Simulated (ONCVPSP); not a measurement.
# An ONCV potential for Pb, from input to tests

Aim: build the potential from the settings below, then test how well it stands in for the atom: other configurations, scattering, ghost states and the plane-wave cutoff that it needs.

Method: ONCVPSP 4.0.1.1 (patched build), PBE, scalar-relativistic.

## 1. Settings

The settings as typed:

- element: lead (Pb, Z = 82)
- type: optimised norm-conserving Vanderbilt (ONCV)
- frozen core: [Xe] 4f14
- valence charge: 14
- reference configuration: 5d10 6s2 6p2
- partial waves: 6s: rc 1.70 bohr, ncon 4, nbas 8, qcut 3 1/bohr, 3 projectors, debl 2.1 Ha; 6p: rc 2.25 bohr, ncon 4, nbas 8, qcut 4 1/bohr, 3 projectors, debl 2.9 Ha; 5d: rc 1.30 bohr, ncon 3, nbas 7, qcut 8.3 1/bohr, 2 projectors, debl 1.3 Ha
- local potential: polynomial inside 0.95 bohr (lpopt 3, dvloc0 0 Ha)
- core correction: Teter function fitted to the true core (icmod 2), fcfact 0.4

The nodes and maxima of the atom's own shells, from an earlier all-electron run, set the scale for the radii.

All-electron outer shells of the reference configuration (PBE, scalar-relativistic, ld1.x):

| shell | level (eV) | outermost node (bohr) | outermost maximum (bohr) |
| --- | --- | --- | --- |
| 4f | -132.89 | – | 0.35 |
| 5p | -85.83 | 0.49 | 0.88 |
| 5d | -21.18 | 0.52 | 1.07 |
| 6s | -12.04 | 1.01 | 1.95 |
| 6p | -3.50 | 1.18 | 2.67 |

## 2. Generation

Contents of Pb.dat:

```
# ATOM AND REFERENCE CONFIGURATION
# atsym  z   nc   nv     iexc    psfile
  Pb 82.00   12    3        4      upf
#
#   n    l    f
    1    0    2.00
    2    0    2.00
    2    1    6.00
    3    0    2.00
    3    1    6.00
    3    2   10.00
    4    0    2.00
    4    1    6.00
    4    2   10.00
    4    3   14.00
    5    0    2.00
    5    1    6.00
    5    2   10.00
    6    0    2.00
    6    1    2.00
#
# PSEUDOPOTENTIAL AND OPTIMIZATION
# lmax
    2
#
#   l,   rc,      ep,       ncon, nbas, qcut
    0    1.70    0.00    4    8    3.00
    1    2.25    0.00    4    8    4.00
    2    1.30    0.00    3    7    8.30
#
# LOCAL POTENTIAL
# lloc, lpopt,  rc(5),   dvloc0
    4    3    0.95    0.00
#
# VANDERBILT-KLEINMAN-BYLANDER PROJECTORs
# l, nproj, debl
    0    3    2.10
    1    3    2.90
    2    2    1.30
#
# MODEL CORE CHARGE
# icmod, fcfact, rcfact
    2    0.40    1.20
#
# LOG DERIVATIVE ANALYSIS
# epsh1, epsh2, depsh
   -2.00    5.00    0.02
#
# OUTPUT GRID
# rlmax, drl
    6.00    0.01
#
# TEST CONFIGURATIONS
# ncnf
    4
# nvcnf
#   n    l    f
    3
    5    2   10.00
    6    0    2.00
    6    1    1.00
#
    3
    5    2   10.00
    6    0    2.00
    6    1    0.00
#
    3
    5    2   10.00
    6    0    1.00
    6    1    0.00
#
    3
    5    2    9.00
    6    0    2.00
    6    1    3.00
#
```

The run is started by

```console
oncvpsp.x < Pb.dat > Pb.out
```

The output, Pb.out (without the consistency checks and plot data):

```text
ONCVPSP  (Optimized Norm-Conservinng Vanderbilt PSeudopotential)
scalar-relativistic version 4.0.1.1, modified

#   n    l    f        energy (Ha)
    1    0    2.00    -3.2390345E+03
    2    0    2.00    -5.7932867E+02
    2    1    6.00    -4.9682245E+02
    3    0    2.00    -1.3906926E+02
    3    1    6.00    -1.1541788E+02
    3    2   10.00    -9.1324673E+01
    4    0    2.00    -3.1486560E+01
    4    1    6.00    -2.3737587E+01
    4    2   10.00    -1.4776623E+01
    4    3   14.00    -4.8836788E+00
    5    0    2.00    -5.2978488E+00
    5    1    6.00    -3.1543832E+00
    5    2   10.00    -7.7824862E-01
    6    0    2.00    -4.4247095E-01
    6    1    2.00    -1.2853929E-01

Reference configufation results
  iterations    22
  all-electron total energy (Ha)   -2.08819075D+04

Begin loop to  construct optimized pseudo wave functions
and semi-local pseudopoentials for all angular momenta

   Wellstate for l =  0  n =  8
     eigenvalue =   1.6575
     asymptotic potential =   2.1575
     half-point radius =  4.3955

   Wellstate for l =  0  n =  8
     eigenvalue =   3.7575
     asymptotic potential =   4.2575
     half-point radius =  3.0633

Calculating optimized projector #   1

 for l=   0

    Fraction of norm inside rc  0.215797
    Optimizing pswf for qcut=   3.01 a_B^-1,  ecut=   4.52 Ha
    Residual kinetic energy error=  7.60D-03 Ha

    Energy error per electron        Cutoff
         Ha          eV             Ha
         0.01000     0.27211        4.24
         0.00100     0.02721       17.50
         0.00010     0.00272       56.67
         0.00001     0.00027       78.75

Calculating optimized projector #   2

 for l=   0

    Fraction of norm inside rc  0.087596
    Optimizing pswf for qcut=   3.01 a_B^-1,  ecut=   4.52 Ha
    Residual kinetic energy error=  4.96D-02 Ha

    Energy error per electron        Cutoff
         Ha          eV             Ha
         0.01000     0.27211       14.74
         0.00100     0.02721       72.40
         0.00010     0.00272       84.70
         0.00001     0.00027      110.37

Calculating optimized projector #   3

 for l=   0

    Fraction of norm inside rc  0.099683
    Optimizing pswf for qcut=   3.01 a_B^-1,  ecut=   4.52 Ha
    Residual kinetic energy error=  3.19D-01 Ha

    Energy error per electron        Cutoff
         Ha          eV             Ha
         0.01000     0.27211       27.20
         0.00100     0.02721       98.27
         0.00010     0.00272      113.97
         0.00001     0.00027      165.95

   Wellstate for l =  1  n =  8
     eigenvalue =   2.7715
     asymptotic potential =   3.2715
     half-point radius =  3.8734

   Wellstate for l =  1  n =  9
     eigenvalue =   5.6715
     asymptotic potential =   6.1715
     half-point radius =  3.6268

Calculating optimized projector #   1

 for l=   1

    Fraction of norm inside rc  0.193834
    Optimizing pswf for qcut=   4.00 a_B^-1,  ecut=   7.99 Ha
    Residual kinetic energy error=  1.73D-05 Ha

    Energy error per electron        Cutoff
         Ha          eV             Ha
         0.01000     0.27211        1.86
         0.00100     0.02721        5.14
         0.00010     0.00272        6.83
         0.00001     0.00027       10.52

Calculating optimized projector #   2

 for l=   1

    Fraction of norm inside rc  0.138007
    Optimizing pswf for qcut=   4.00 a_B^-1,  ecut=   7.99 Ha
    Residual kinetic energy error=  3.92D-03 Ha

    Energy error per electron        Cutoff
         Ha          eV             Ha
         0.01000     0.27211        7.20
         0.00100     0.02721       30.76
         0.00010     0.00272       52.87
         0.00001     0.00027       67.86

Calculating optimized projector #   3

 for l=   1

    Fraction of norm inside rc  0.139552
    Optimizing pswf for qcut=   4.00 a_B^-1,  ecut=   7.99 Ha
    Residual kinetic energy error=  1.61D-01 Ha

    Energy error per electron        Cutoff
         Ha          eV             Ha
         0.01000     0.27211       28.61
         0.00100     0.02721       65.11
         0.00010     0.00272       73.46
         0.00001     0.00027       95.41

   Wellstate for l =  2  n =  6
     eigenvalue =   0.5218
     asymptotic potential =   1.0218
     half-point radius =  4.1398

Calculating optimized projector #   1

 for l=   2

    Fraction of norm inside rc  0.566285
    Optimizing pswf for qcut=   8.30 a_B^-1,  ecut=  34.46 Ha
    Residual kinetic energy error=  6.97D-06 Ha

    Energy error per electron        Cutoff
         Ha          eV             Ha
         0.01000     0.27211       19.97
         0.00100     0.02721       25.01
         0.00010     0.00272       29.04
         0.00001     0.00027       33.78

Calculating optimized projector #   2

 for l=   2

    Fraction of norm inside rc  0.071363
    Optimizing pswf for qcut=   8.30 a_B^-1,  ecut=  34.46 Ha
    Residual kinetic energy error=  1.76D-06 Ha

    Energy error per electron        Cutoff
         Ha          eV             Ha
         0.01000     0.27211       16.46
         0.00100     0.02721       22.08
         0.00010     0.00272       26.74
         0.00001     0.00027       30.51

Construct Vanderbilt / Kleinmman-Bylander projectors

B matrix Hermiticity error, ll=   0
   1   2   -1.5906E-04
   1   3   -4.0408E-04
   2   3   -1.5384E-04

  Orthonormal projector coefficients -4.5071E+01  1.8762E+01  2.9068E+00

B matrix Hermiticity error, ll=   1
   1   2   -1.6995E-04
   1   3    2.4911E-04
   2   3    2.4564E-04

  Orthonormal projector coefficients  2.0471E+01  5.8563E+00  7.7435E-01

B matrix Hermiticity error, ll=   2
   1   2    1.8244E-04

  Orthonormal projector coefficients  7.8255E+00  1.1300E+00

Model core correction analysis
  based on d2Exc/dn_idn_j

d2excae - all-electron derivatives

   -1.948456D-02   -8.700661D-03   -3.283317D-03
   -8.700208D-03   -2.307774D-02   -1.701711D-02
   -3.282864D-03   -1.701558D-02   -2.264537D-02

d2excps - pseudofunction derivatives with no core correction

   -2.956540D-02   -1.051881D-02   -3.758625D-03
   -1.051825D-02   -2.383198D-02   -1.745110D-02
   -3.758159D-03   -1.744970D-02   -2.281802D-02

rms 2nd derivative error    3.490649E-03

amplitude prefactor, scale prefactor
    5.3087    1.3404

d2excps - pseudofunction derivatives with core correction

   -2.041917D-02   -9.693006D-03   -3.646884D-03
   -9.692588D-03   -2.338175D-02   -1.731680D-02
   -3.646433D-03   -1.731522D-02   -2.276386D-02

rms 2nd derivative error    6.140480E-04

Pseudoatom total energy  -60.620507

Diagnostic tests using Vanderbilt-Kleinman-Bylander pseudopotentials
  1 or more projectors used as specified by nproj input data

   l    rcore       rmatch      e in        delta e   norm test  slope test

   0   1.7002929   1.7519175  -0.4424710   0.0000005   1.0000531   1.0000376
   0   1.7002929   1.7519175   1.6575290   0.0000169   1.0003224   1.0003224
   0   1.7002929   1.7519175   3.7575290   0.0000013   1.0004604   1.0004604

   1   2.2523135   2.3206986  -0.1285393   0.0000006   1.0000256   1.0000181
   1   2.2523135   2.3206986   2.7714607   0.0000143   1.0003539   1.0003539
   1   2.2523135   2.3206986   5.6714607   0.0001419   1.0003057   1.0003057

   2   1.3068104   1.3464880  -0.7782486   0.0000212   1.0001700   1.0002348
   2   1.3068104   1.3464880   0.5217514   0.0000426   1.0004070   1.0004070

 Testing for bound ghosts
   n   l    E NL Schr. Eq   E Basis Diag.   E Cutoff

       0                       -6.293841    119.67  WARNING - GHOST(-)
       0                       -4.885655    119.67  WARNING - GHOST(-)
   1   0       -0.442470       -0.433079    119.67

   2   1       -0.128539       -0.116789     77.42

   3   2       -0.778227       -0.775447    150.99

 Testing for highly-localized positive-energy ghosts
       l    <radius>/rc     E Basis Diag.   E Cutoff

       0        0.380826       16.852160    119.67  WARNING - GHOST(+)

       0        0.377764       40.423303    119.67  WARNING - GHOST(+)

       1        0.292513        1.377849     77.42  WARNING - GHOST(+)

Test configuration 0

   n   l     f        eae           eps        diff
   1   0  2.0000-3239.03445423
   2   0  2.0000 -579.32866961
   2   1  6.0000 -496.82245232
   3   0  2.0000 -139.06925552
   3   1  6.0000 -115.41787571
   3   2 10.0000  -91.32467310
   4   0  2.0000  -31.48655995
   4   1  6.0000  -23.73758743
   4   2 10.0000  -14.77662339
   4   3 14.0000   -4.88367876
   5   0  2.0000   -5.29784881
   5   1  6.0000   -3.15438321
   5   2 10.0000   -0.77824862   -0.77822745    2.12D-05
   6   0  2.0000   -0.44247095   -0.44247049    4.62D-07
   6   1  2.0000   -0.12853929   -0.12853869    6.07D-07

    Total energies and differences
      AE_ref= -2.08819075D+04  AE_tst= -2.08819075D+04  dif=  0.00D+00
      PS_ref= -6.06205068D+01  PS_tst= -6.06205068D+01  dif=  4.97D-14
      PSP excitation error= -4.97D-14

Test configuration 1

   n   l     f        eae           eps        diff
   1   0  2.0000-3239.31894274
   2   0  2.0000 -579.61223514
   2   1  6.0000 -497.10609266
   3   0  2.0000 -139.35262244
   3   1  6.0000 -115.70125137
   3   2 10.0000  -91.60800694
   4   0  2.0000  -31.76984434
   4   1  6.0000  -24.02086295
   4   2 10.0000  -15.05986909
   4   3 14.0000   -5.16689211
   5   0  2.0000   -5.58083460
   5   1  6.0000   -3.43752466
   5   2 10.0000   -1.06031038   -1.05894280    1.37D-03
   6   0  2.0000   -0.70661687   -0.70659264    2.42D-05
   6   1  1.0000   -0.36222222   -0.36228447   -6.22D-05

    Total energies and differences
      AE_ref= -2.08819075D+04  AE_tst= -2.08816658D+04  dif=  2.42D-01
      PS_ref= -6.06205068D+01  PS_tst= -6.03787189D+01  dif=  2.42D-01
      PSP excitation error= -1.34D-04

Test configuration 2

   n   l     f        eae           eps        diff
   1   0  2.0000-3239.65592507
   2   0  2.0000 -579.94728826
   2   1  6.0000 -497.44129063
   3   0  2.0000 -139.68721944
   3   1  6.0000 -116.03586365
   3   2 10.0000  -91.94254402
   4   0  2.0000  -32.10419988
   4   1  6.0000  -24.35518634
   4   2 10.0000  -15.39411758
   4   3 14.0000   -5.50105429
   5   0  2.0000   -5.91422626
   5   1  6.0000   -3.77095058
   5   2 10.0000   -1.39084196   -1.38720678    3.64D-03
   6   0  2.0000   -1.00851265   -1.00846608    4.66D-05

    Total energies and differences
      AE_ref= -2.08819075D+04  AE_tst= -2.08811717D+04  dif=  7.36D-01
      PS_ref= -6.06205068D+01  PS_tst= -5.98842691D+01  dif=  7.36D-01
      PSP excitation error= -4.95D-04

Test configuration 3

   n   l     f        eae           eps        diff
   1   0  2.0000-3240.10002336
   2   0  2.0000 -580.38714100
   2   1  6.0000 -497.88124369
   3   0  2.0000 -140.12685362
   3   1  6.0000 -116.47550149
   3   2 10.0000  -92.38198669
   4   0  2.0000  -32.54357021
   4   1  6.0000  -24.79442974
   4   2 10.0000  -15.83313271
   4   3 14.0000   -5.93987984
   5   0  2.0000   -6.35113799
   5   1  6.0000   -4.20697571
   5   2 10.0000   -1.81672019   -1.81134506    5.38D-03
   6   0  1.0000   -1.37769866   -1.37773981   -4.12D-05

    Total energies and differences
      AE_ref= -2.08819075D+04  AE_tst= -2.08799807D+04  dif=  1.93D+00
      PS_ref= -6.06205068D+01  PS_tst= -5.86927687D+01  dif=  1.93D+00
      PSP excitation error= -9.36D-04

Test configuration 4

   n   l     f        eae           eps        diff
   1   0  2.0000-3239.25280402
   2   0  2.0000 -579.55348646
   2   1  6.0000 -497.04708974
   3   0  2.0000 -139.29084706
   3   1  6.0000 -115.63940483
   3   2 10.0000  -91.54709655
   4   0  2.0000  -31.70515258
   4   1  6.0000  -23.95592248
   4   2 10.0000  -14.99488282
   4   3 14.0000   -5.10118868
   5   0  2.0000   -5.50223564
   5   1  6.0000   -3.34741258
   5   2  9.0000   -0.93762502   -0.94884419   -1.12D-02
   6   0  2.0000   -0.51636942   -0.51685464   -4.85D-04
   6   1  3.0000   -0.16693871   -0.16596205    9.77D-04

    Total energies and differences
      AE_ref= -2.08819075D+04  AE_tst= -2.08811973D+04  dif=  7.10D-01
      PS_ref= -6.06205068D+01  PS_tst= -5.99044810D+01  dif=  7.16D-01
      PSP excitation error= -5.85D-03
```

Wall time 7.1 s (1 thread of Neoverse-N1, shared host).

Partial waves on a coarse radial grid (AE all-electron, PS pseudo):

```tsv
r (bohr)	6p AE	6p PS	6s AE	6s PS
0.113	-0.1053	0.0009	-0.1583	0.0074
0.225	0.0588	0.0036	0.1152	0.0188
0.338	0.1584	0.0088	0.2214	0.0364
0.450	0.0349	0.0172	-0.0360	0.0599
0.563	-0.1296	0.0296	-0.2860	0.0904
0.675	-0.2325	0.0464	-0.3777	0.1295
0.788	-0.2582	0.0687	-0.3243	0.1798
0.900	-0.2220	0.0964	-0.1821	0.2393
1.013	-0.1466	0.1301	-0.0013	0.3053
1.125	-0.0525	0.1688	0.1796	0.3734
1.238	0.0478	0.2124	0.3435	0.4445
1.350	0.1441	0.2588	0.4784	0.5186
1.463	0.2332	0.3072	0.5847	0.5945
1.575	0.3112	0.3551	0.6618	0.6626
1.688	0.3789	0.4018	0.7143	0.7143
1.800	0.4350	0.4452	0.7451	0.7451
1.913	0.4814	0.4848	0.7587	0.7586
2.025	0.5180	0.5187	0.7581	0.7581
2.138	0.5466	0.5466	0.7466	0.7466
2.250	0.5676	0.5676	0.7270	0.7270
2.363	0.5824	0.5824	0.7010	0.7010
2.475	0.5914	0.5914	0.6710	0.6710
2.588	0.5958	0.5958	0.6379	0.6378
2.700	0.5961	0.5961	0.6033	0.6033
2.813	0.5930	0.5930	0.5677	0.5676
2.925	0.5870	0.5870	0.5323	0.5322
```

Densities times 4π (e/bohr³); a dash where the program caps the true core:

```tsv
r (bohr)	pseudo valence	true core	model core
0.113	0.03534	–	44.58
0.338	1.579	–	38.13
0.563	6.536	–	27.79
0.788	10.35	33.01	17.06
1.013	9.361	11.43	8.67
1.238	6.096	3.708	3.531
1.463	3.485	1.112	1.089
1.688	1.999	0.3205	0.2263
1.913	1.187	0.09098	0.02275
2.138	0.7351	0.02573	4.321e-05
2.363	0.4724	0.00729	0.0009425
2.588	0.3129	0.002077	0.0004484
2.813	0.2123	0.0005945	1.367e-05
```

## 3. The configuration tests of the same run

Excitation and ionisation energies from 5d10 6s2 6p2, with the error of the potential.

| valence configuration | charge | ΔE all-electron (eV) | error AE − PS (meV) |
| --- | --- | --- | --- |
| 5d10 6s2 6p1 | +1 | 6.576 | -3.6 |
| 5d10 6s2 6p0 | +2 | 20.021 | -13 |
| 5d10 6s1 6p0 | +3 | 52.431 | -25 |
| 5d9 6s2 6p3 | 0 | 19.325 | -159 |

## 4. Scattering by logarithmic derivatives

Taken from the files of the generation run. The phase is arctan(r·R′/R) of the radial function R, unwrapped, with energies in Ha. A pole is an energy at which the radial function vanishes at the test radius. The pseudo phase is shifted by a multiple of π to meet the all-electron one at the reference energy. Levels narrower than the energy grid can be missing from the poles. The last column is the largest difference on the grid between −0.5 and +0.5 Ha.

| channel | radius (bohr) | reference (Ha) | poles AE | poles PS | window around the reference with phases within 0.05 rad (Ha) | largest difference near zero (rad) |
| --- | --- | --- | --- | --- | --- | --- |
| s | 1.72 | -0.44 | 3.89 | 3.89 | the whole range | 0.000 |
| p | 2.28 | -0.13 | 1.94 | 1.36, 1.94 | below 1.3 | 0.002 |
| d | 1.32 | -0.78 | 2.18 | 2.18 | the whole range | 0.000 |

Phases (rad) along the scan:

```tsv
E (Ha)	p AE	p PS	d AE	d PS
-1.98	1.255	1.244	-0.103	-0.103
-1.62	1.194	1.186	-0.490	-0.490
-1.26	1.099	1.093	-0.800	-0.800
-0.90	0.925	0.920	-1.016	-1.016
-0.54	0.537	0.534	-1.165	-1.165
-0.18	-0.279	-0.279	-1.269	-1.269
0.18	-0.953	-0.954	-1.346	-1.346
0.54	-1.244	-1.246	-1.406	-1.405
0.90	-1.385	-1.389	-1.453	-1.453
1.26	-1.470	-1.479	-1.492	-1.492
1.62	-1.529	-4.668	-1.526	-1.526
1.98	-1.576	-4.717	-1.556	-1.556
2.34	-1.619	-4.760	-1.583	-1.583
2.70	-1.662	-4.804	-1.607	-1.608
3.06	-1.713	-4.854	-1.631	-1.632
3.42	-1.781	-4.923	-1.655	-1.655
3.78	-1.893	-5.035	-1.679	-1.679
4.14	-2.136	-5.278	-1.703	-1.704
4.50	-2.872	-6.016	-1.729	-1.730
4.86	-3.930	-7.073	-1.757	-1.759
```

## 5. Convergence and ghost test

Read off the output, the cutoffs (Ha) at which the residual kinetic energy of the hardest occupied pseudo-wave falls to 1 and 0.1 mHa per electron: 25 Ha and 57 Ha.

The program's own ghost test: GHOST(-) flagged for s at -171.3 eV, s at -132.9 eV; GHOST(+) flagged for s at 458.6 eV, s at 1100.0 eV, p at 37.5 eV.

Cutoff (Ha) at which the first wave of each channel reaches a given error (Ha per electron):

```tsv
error	s	p	d
1.0e-02	4.2	1.9	20.0
3.2e-03	6.1	4.0	22.5
1.0e-03	17.5	5.1	25.0
3.2e-04	36.7	6.1	27.0
1.0e-04	56.7	6.8	29.0
3.2e-05	62.7	7.6	30.8
1.0e-05	78.8	10.5	33.8
```

## 6. Outcome

| quantity | value |
| --- | --- |
| cutoffs for 1 and 0.1 mHa per electron, occupied waves | 25 Ha and 57 Ha |
| bound ghosts | s at -171.26 eV, s at -132.95 eV |
| GHOST(+) flags | s at 459 eV, s at 1100 eV, p at 37 eV |
| largest test error (AE − PS) | -159 meV, for 5d9 6s2 6p3 |
| largest phase difference near zero energy, channels read | 0.002 rad |
| rms error of d²Exc/dn², without and with the model core | 3.49 and 0.61 mHa |

A bound ghost (s) makes it unfit for use: electrons can fall into a state that the atom doesn't have. By total energies transferability is poor: the largest error is 159 meV on 19.3 eV, for 5d9 6s2 6p3. The potential is of middling hardness: the looser tolerance needs 25 Ha. At the looser tolerance the 5d wave is the slowest; 6s needs 18 Ha. Near zero energy the phases of the channels with partial waves agree within 0.002 rad. The program also flags highly localised states, GHOST(+) (s, p).
